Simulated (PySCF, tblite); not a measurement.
# C₄H₉ClGeO: geometry, infrared bands and NMR shifts

What infrared bands and NMR shifts should C₄H₉ClGeO (`CO/[C](=C\Cl)[GeH2][CH3]`) show?

Programs: tblite 0.8.0 and PySCF 2.14.0, with density-fitted response routines of our own. Each step states its level of theory. These are calculated values for one molecule in the gas phase, unless marked as measured. Atoms count from 0, in the outputs and in this text.

## 1. The starting structure

16 atoms, charge 0, multiplicity 1; geometry from: force field or distance geometry start.

Bonds of the start (Å): C0–O1 1.38, O1–C2 1.38, C2–C3 1.34, C3–Cl4 1.74, C2–Ge5 1.90, Ge5–C6 1.95, C0–H7 1.11, C0–H8 1.12, C0–H9 1.12, C3–H10 1.08, Ge5–H11 1.54, Ge5–H12 1.58, C6–H13 1.13, C6–H14 1.08, C6–H15 1.10.

## 2. Relaxing the molecule with GFN2-xTB

What the job is given:

```
{"job": {"kind": "relax", "xc": "GFN2-xTB", "basis": "xTB"}, "charge": 0, "multiplicity": 1}
C     -2.394500    -1.194900     0.230500
O     -1.080900    -0.913700     0.548000
C     -0.427700     0.293500     0.433000
C     -0.994500     1.404300    -0.051100
Cl    -2.651500     1.495300    -0.582500
Ge     1.393700     0.396900     0.976300
C      2.638400    -0.181700    -0.406000
H     -2.549400    -2.269200     0.476000
H     -3.154900    -0.588600     0.782100
H     -2.504200    -1.028300    -0.872900
H     -0.389700     2.294500    -0.097000
H      1.825000     1.801800     1.434200
H      1.571400    -0.520800     2.248400
H      3.426800    -0.803100     0.116100
H      2.131900    -0.843100    -1.100700
H      3.152500     0.665800    -0.878300
```

Started as:

```
> OMP_NUM_THREADS=1 python probes_run.py task.json out
```

One launch serves the whole session: the jobs run in the order shown.

The log of the run:

```text
step      E/eV     max force
  0    -643.08541    2.736
  1    -643.32931    0.968
  2    -643.40152    0.868
  3    -643.44890    0.740
  4    -643.49095    0.621
  5    -643.52504    0.407
  6    -643.54033    0.294
  7    -643.55245    0.282
  8    -643.56143    0.230
  9    -643.56874    0.190
 10    -643.57284    0.138
 11    -643.57548    0.124
 12    -643.57786    0.176
 13    -643.58044    0.183
 14    -643.58276    0.152
 15    -643.58455    0.132
 16    -643.58607    0.107
 17    -643.58756    0.109
 18    -643.58910    0.118
 19    -643.59064    0.147
 20    -643.59189    0.107
 21    -643.59286    0.087
 22    -643.59393    0.087
 23    -643.59546    0.123
 24    -643.59755    0.148
 25    -643.59982    0.116
 26    -643.60161    0.121
 27    -643.60283    0.098
 28    -643.60401    0.113
 29    -643.60548    0.113
 30    -643.60683    0.088
 31    -643.60770    0.064
 32    -643.60820    0.065
 33    -643.60863    0.061
 34    -643.60919    0.083
 35    -643.60981    0.081
 36    -643.61031    0.050
 37    -643.61068    0.052
 38    -643.61105    0.052
 39    -643.61151    0.062
 40    -643.61201    0.060
 41    -643.61246    0.051
 42    -643.61288    0.052
 43    -643.61339    0.073
 44    -643.61404    0.084
 45    -643.61474    0.070
 46    -643.61543    0.058
 47    -643.61613    0.064
 48    -643.61700    0.087
 49    -643.61814    0.091
 50    -643.61940    0.089
 51    -643.62049    0.068
 52    -643.62096    0.093
 53    -643.62159    0.102
 54    -643.62222    0.063
 55    -643.62299    0.050
 56    -643.62428    0.067
 57    -643.62564    0.096
 58    -643.62672    0.081
 59    -643.62770    0.071
 60    -643.62878    0.081
 61    -643.62985    0.104
 62    -643.63071    0.090
 63    -643.63149    0.043
 64    -643.63188    0.042
 65    -643.63219    0.046
 66    -643.63254    0.039
 67    -643.63301    0.038
 68    -643.63342    0.042
 69    -643.63367    0.029
 70    -643.63379    0.026
 71    -643.63387    0.021
 72    -643.63395    0.023
 73    -643.63403    0.020
 74    -643.63409    0.020
 75    -643.63414    0.018
 76    -643.63419    0.017
 77    -643.63428    0.024
 78    -643.63439    0.031
 79    -643.63452    0.031
 80    -643.63462    0.024
 81    -643.63469    0.018
 82    -643.63477    0.019
 83    -643.63483    0.019
 84    -643.63489    0.018
 85    -643.63496    0.016
 86    -643.63502    0.020
 87    -643.63510    0.025
 88    -643.63520    0.031
 89    -643.63531    0.029
 90    -643.63546    0.054
 91    -643.63565    0.044
 92    -643.63596    0.049
 93    -643.63629    0.046
 94    -643.63649    0.037
 95    -643.63712    0.045
 96    -643.63734    0.040
 97    -643.63756    0.022
 98    -643.63761    0.017
 99    -643.63767    0.023
100    -643.63774    0.029
101    -643.63783    0.024
102    -643.63791    0.023
103    -643.63798    0.025
104    -643.63806    0.023
105    -643.63815    0.029
106    -643.63824    0.021
107    -643.63831    0.019
108    -643.63836    0.019
109    -643.63842    0.021
110    -643.63851    0.025
111    -643.63865    0.033
112    -643.63883    0.036
113    -643.63901    0.031
114    -643.63917    0.033
115    -643.63927    0.027
116    -643.63935    0.024
117    -643.63945    0.023
118    -643.63962    0.024
119    -643.63971    0.024
120    -643.63980    0.026
121    -643.63988    0.024
122    -643.64000    0.024
123    -643.64020    0.028
124    -643.64044    0.036
125    -643.64063    0.036
126    -643.64074    0.049
127    -643.64087    0.035
128    -643.64097    0.025
129    -643.64104    0.014
130    -643.64105    0.010
131    -643.64107    0.010
```

Relaxation path: (not every step is listed)

| step | energy from step 0 (eV) | largest force (eV/Å) |
| --- | --- | --- |
| 0 | 0.0000 | 2.7360 |
| 1 | -0.2439 | 0.9684 |
| 2 | -0.3161 | 0.8685 |
| 3 | -0.3635 | 0.7400 |
| 4 | -0.4055 | 0.6211 |
| 5 | -0.4396 | 0.4067 |
| 6 | -0.4549 | 0.2938 |
| 7 | -0.4670 | 0.2819 |
| 8 | -0.4760 | 0.2296 |
| 19 | -0.5052 | 0.1466 |
| 30 | -0.5214 | 0.0880 |
| 41 | -0.5271 | 0.0510 |
| 52 | -0.5355 | 0.0935 |
| 63 | -0.5461 | 0.0430 |
| 74 | -0.5487 | 0.0200 |
| 85 | -0.5495 | 0.0159 |
| 96 | -0.5519 | 0.0404 |
| 107 | -0.5529 | 0.0193 |
| 118 | -0.5542 | 0.0236 |
| 126 | -0.5553 | 0.0488 |
| 127 | -0.5555 | 0.0347 |
| 128 | -0.5556 | 0.0245 |
| 129 | -0.5556 | 0.0142 |
| 130 | -0.5556 | 0.0100 |
| 131 | -0.5557 | 0.0098 |

Distances of close pairs at the start and the end, largest changes first:

| bond | before (Å) | after (Å) | change (Å) |
| --- | --- | --- | --- |
| Ge5–H12 | 1.579 | 1.501 | -0.078 |
| C2–Ge5 | 1.904 | 1.968 | +0.064 |
| C6–H13 | 1.132 | 1.087 | -0.045 |
| Ge5–H11 | 1.539 | 1.504 | -0.035 |
| C0–O1 | 1.380 | 1.414 | +0.033 |
| C0–H9 | 1.121 | 1.092 | -0.030 |
| C0–H8 | 1.118 | 1.092 | -0.026 |
| O1–C2 | 1.377 | 1.352 | -0.025 |

The final coordinates are the input of the step that follows.

## 3. Harmonic vibrations with GFN2-xTB

What the job is given:

```
{"job": {"kind": "ir", "xc": "GFN2-xTB", "basis": "xTB"}, "charge": 0, "multiplicity": 1}
C     -2.157497    -1.207872     0.039520
O     -0.840838    -0.842400     0.402538
C     -0.469575     0.457491     0.436440
C     -1.113672     1.574696     0.133453
Cl    -2.745844     1.782470    -0.439719
Ge     1.404646     0.449709     1.035773
C      2.511332    -0.450003    -0.318201
H     -2.187242    -2.295540     0.095594
H     -2.887816    -0.786689     0.733894
H     -2.393309    -0.888089    -0.977242
H     -0.601315     2.516811     0.240894
H      1.856591     1.863690     1.279064
H      1.453797    -0.289182     2.341264
H      3.551180    -0.496836    -0.006645
H      2.152180    -1.463316    -0.476961
H      2.459782     0.084005    -1.263592
```

The log of the run:

```text
mode    cm-1     km/mol
  1      30.5      0.49
  2      81.7      0.55
  3     112.8      4.58
  4     122.3      3.07
  5     151.9      0.30
  6     189.9      0.91
  7     201.9      3.98
  8     226.5      0.30
  9     263.0      7.42
 10     335.1      7.33
 11     408.8     39.25
 12     463.5      7.82
 13     590.6     38.79
 14     602.9     22.79
 15     657.4    191.31
 16     728.4      0.48
 17     733.9      8.34
 18     786.2     70.71
 19     802.0    213.26
 20     820.9     88.24
 21     830.7     95.28
 22     959.3     94.16
 23    1110.5     83.87
 24    1113.9     10.60
 25    1163.7      3.50
 26    1244.4     91.67
 27    1317.4      5.19
 28    1397.1      2.89
 29    1449.6      0.40
 30    1451.6      0.40
 31    1465.5     11.61
 32    1477.0     16.32
 33    1659.7     86.09
 34    1957.7    260.54
 35    2022.8    481.40
 36    2972.7     23.14
 37    2982.1     24.24
 38    3015.9     15.82
 39    3018.7     21.84
 40    3020.0     11.68
 41    3022.2     25.03
 42    3074.1      9.03
```

Which atoms move in the most intense modes:

| cm⁻¹ | km/mol | atoms |
| --- | --- | --- |
| 657 | 191.3 | H12 48 %, H11 29 % |
| 802 | 213.3 | H13 22 %, H11 11 % |
| 821 | 88.2 | H14 29 %, H11 24 %, H15 20 %, C6 14 % |
| 831 | 95.3 | H12 41 %, H11 26 %, H15 13 % |
| 959 | 94.2 | C2 34 %, C0 31 %, O1 17 % |
| 1244 | 91.7 | H10 76 %, C2 12 % |
| 1958 | 260.5 | H11 65 %, H12 34 % |
| 2023 | 481.4 | H12 65 %, H11 33 % |

## 4. Nuclear shieldings: PBE0/pcSseg-1

Same as in step 3 but for these lines:

```diff
@@ -1,2 +1,2 @@
-{"job": {"kind": "ir", "xc": "GFN2-xTB", "basis": "xTB"}, "charge": 0, "multiplicity": 1}
+{"job": {"kind": "nmr", "xc": "PBE0", "basis": "pcSseg-1"}, "charge": 0, "multiplicity": 1}
 C     -2.157497    -1.207872     0.039520
```

Level: GIAO PBE0/pcSseg-1 NMR shielding, non-relativistic, gas phase.

The log of the run:

```text
coarse grid: 61880 points
cycle   1  E = -2769.1803158206  dE =  6.911e-02  |g| = 9.816e-01  |ddm| = 3.696e+00
cycle   2  E = -2769.1038748829  dE =  7.644e-02  |g| = 1.127e+00  |ddm| = 1.201e+00
cycle   3  E = -2769.2624513032  dE = -1.586e-01  |g| = 2.369e-01  |ddm| = 8.682e-01
cycle   4  E = -2769.2724608011  dE = -1.001e-02  |g| = 8.452e-02  |ddm| = 2.252e-01
cycle   5  E = -2769.2736590941  dE = -1.198e-03  |g| = 1.758e-02  |ddm| = 7.570e-02
cycle   6  E = -2769.2737269649  dE = -6.787e-05  |g| = 6.470e-03  |ddm| = 1.821e-02
cycle   7  E = -2769.2737354796  dE = -8.515e-06  |g| = 9.760e-04  |ddm| = 5.334e-03
final grid: 129176 points
cycle   8  E = -2769.2737242726  dE =  4.774e-08  |g| = 1.115e-03  |ddm| = 3.006e-03
cycle   9  E = -2769.2737238726  dE =  4.000e-07  |g| = 1.665e-03  |ddm| = 2.711e-03
cycle  10  E = -2769.2737245601  dE = -6.875e-07  |g| = 2.532e-04  |ddm| = 1.673e-03
cycle  11  E = -2769.2737245736  dE = -1.351e-08  |g| = 5.259e-05  |ddm| = 2.371e-04
cycle  12  E = -2769.2737245742  dE = -5.512e-10  |g| = 7.930e-06  |ddm| = 4.278e-05
converged SCF energy = -2769.2737245742

GIAO shielding tensors (ppm)
atom      isotropic    diamagn.    paramagn.     s11        s22        s33       span
  0 C      126.027     243.993    -117.966    102.289    103.440    172.351     70.063
  1 O      215.728     400.708    -184.981    111.879    236.194    299.110    187.230
  2 C       23.158     256.393    -233.236    -63.341     32.360    100.453    163.794
  3 C       86.068     253.485    -167.417     15.193    118.760    124.252    109.060
  4 Cl     780.542    1146.739    -366.197    559.835    789.190    992.602    432.767
  5 Ge    1467.220    2754.498   -1287.278   1392.305   1469.493   1539.861    147.556
  6 C      192.480     250.826     -58.345    184.834    195.196    197.411     12.577
  7 H       27.879      28.836      -0.957     23.718     26.268     33.652      9.934
  8 H       27.278      28.767      -1.489     22.861     26.802     32.172      9.311
  9 H       27.104      29.583      -2.479     22.434     27.160     31.719      9.284
 10 H       26.655      31.219      -4.564     19.565     28.407     31.993     12.428
 11 H       27.766      29.386      -1.619     20.966     23.419     38.914     17.948
 12 H       27.587      29.092      -1.506     21.097     22.791     38.873     17.776
 13 H       31.519      27.800       3.719     26.175     27.763     40.619     14.443
 14 H       31.066      31.258      -0.192     25.556     29.264     38.377     12.821
 15 H       31.341      30.734       0.606     26.228     28.813     38.981     12.753
```

Run time: 37 s. Hardware: 1 thread of Arm Neoverse V1, shared host; peak memory 0.81 GiB.

The references, computed at this level on geometries of the same kind, shield at (ppm): 1H TMS 31.72, 13C TMS 186.9, 17O H2O 336.1, 73Ge GeMe4 1331, 35Cl HCl 950. Their shielding less the atom's gives the shift. The references are single molecules in the gas phase, so shifts against H2O, NH3, PH3, H3PO4 or CFCl3 are not on the usual liquid scales and can be off by tens of ppm. Atoms listed in one row are averaged.

| atoms | environment | σ (ppm) | δ (ppm) |
| --- | --- | --- | --- |
| C2 | alkene carbon bearing oxygen | 23.2 | 163.8 |
| C3 | β carbon of an enol-ether or enamine type C=C | 86.1 | 100.9 |
| C0 | methyl carbon bonded to O | 126.0 | 60.9 |
| C6 | methyl carbon bonded to Ge | 192.5 | -5.6 |
| H10 | hydrogen on a β carbon of an enol-ether or enamine type C=C | 26.65 | 5.06 |
| H7, H8, H9 | hydrogen on a methyl carbon bonded to O | 27.42 | 4.30 |
| H11, H12 | hydrogen on a germanium bonded to 2 C | 27.68 | 4.04 |
| H13, H14, H15 | hydrogen on a methyl carbon bonded to Ge | 31.31 | 0.41 |
| O1 | ether oxygen | 215.7 | 120.4 |
| Cl4 | chlorine bonded to C | 781 | 169 |
| Ge5 | germanium bonded to 2 C, 2 H | 1467 | -136 |

Charges from the same density, by scheme (e):

| atoms | Mulliken | IAO | Hirshfeld | ESP fit |
| --- | --- | --- | --- | --- |
| C0 | -0.04 | -0.21 | -0.04 | -0.25 |
| O1 | -0.50 | -0.33 | -0.10 | -0.18 |
| C2 | -0.07 | -0.04 | -0.02 | 0.13 |
| C3 | -0.15 | -0.27 | -0.09 | -0.34 |
| Cl4 | -0.12 | -0.05 | -0.04 | -0.08 |
| Ge5 | 0.51 | 0.67 | 0.34 | 0.38 |
| C6 | -0.55 | -0.68 | -0.20 | -0.39 |

Mayer bond orders: C0–O1 0.88, O1–C2 1.02, C2–C3 1.68, C3–Cl4 1.02, C2–Ge5 0.79, Ge5–C6 1.01.

## 5. Outcome

| quantity | value |
| --- | --- |
| strongest single infrared mode (GFN2-xTB) | 2023 cm⁻¹, 481 km/mol |
| zero-point energy (GFN2-xTB) | 71.5 kcal/mol |
| 13C shifts against TMS (PBE0/pcSseg-1) | 163.8, 100.9, 60.9, -5.6 ppm |
| 1H shifts against TMS (PBE0/pcSseg-1, means over atoms taken as alike) | 5.06, 4.30, 4.04, 0.41 ppm |
| 17O shifts against H2O (PBE0/pcSseg-1) | 120.4 ppm |
| 35Cl shifts against HCl (PBE0/pcSseg-1) | 169 ppm |
| 73Ge shifts against GeMe4 (PBE0/pcSseg-1) | -136 ppm |

The optimisation took 131 steps and gained 0.556 eV; among the close pairs (by a distance rule), Ge5–H12 changed most, from 1.579 to 1.501 Å. No mode is imaginary among the 42: a minimum at this level. The strongest single mode, at 2023 cm⁻¹, moves mainly H12 and H11. Unscaled tight-binding wavenumbers are off by several per cent, some by more. Its intensities can rank the bands wrongly. The most deshielded carbon is C2 (alkene carbon bearing oxygen), at 163.8 ppm: an sp2 carbon further deshielded by the attached heteroatom. At PBE0/pcSseg-1: The largest span, 433 ppm, is at Cl4, where the paramagnetic term is -366 ppm. Spin-orbit coupling is left out, which matters for shieldings and couplings at and beside the heavy atoms.
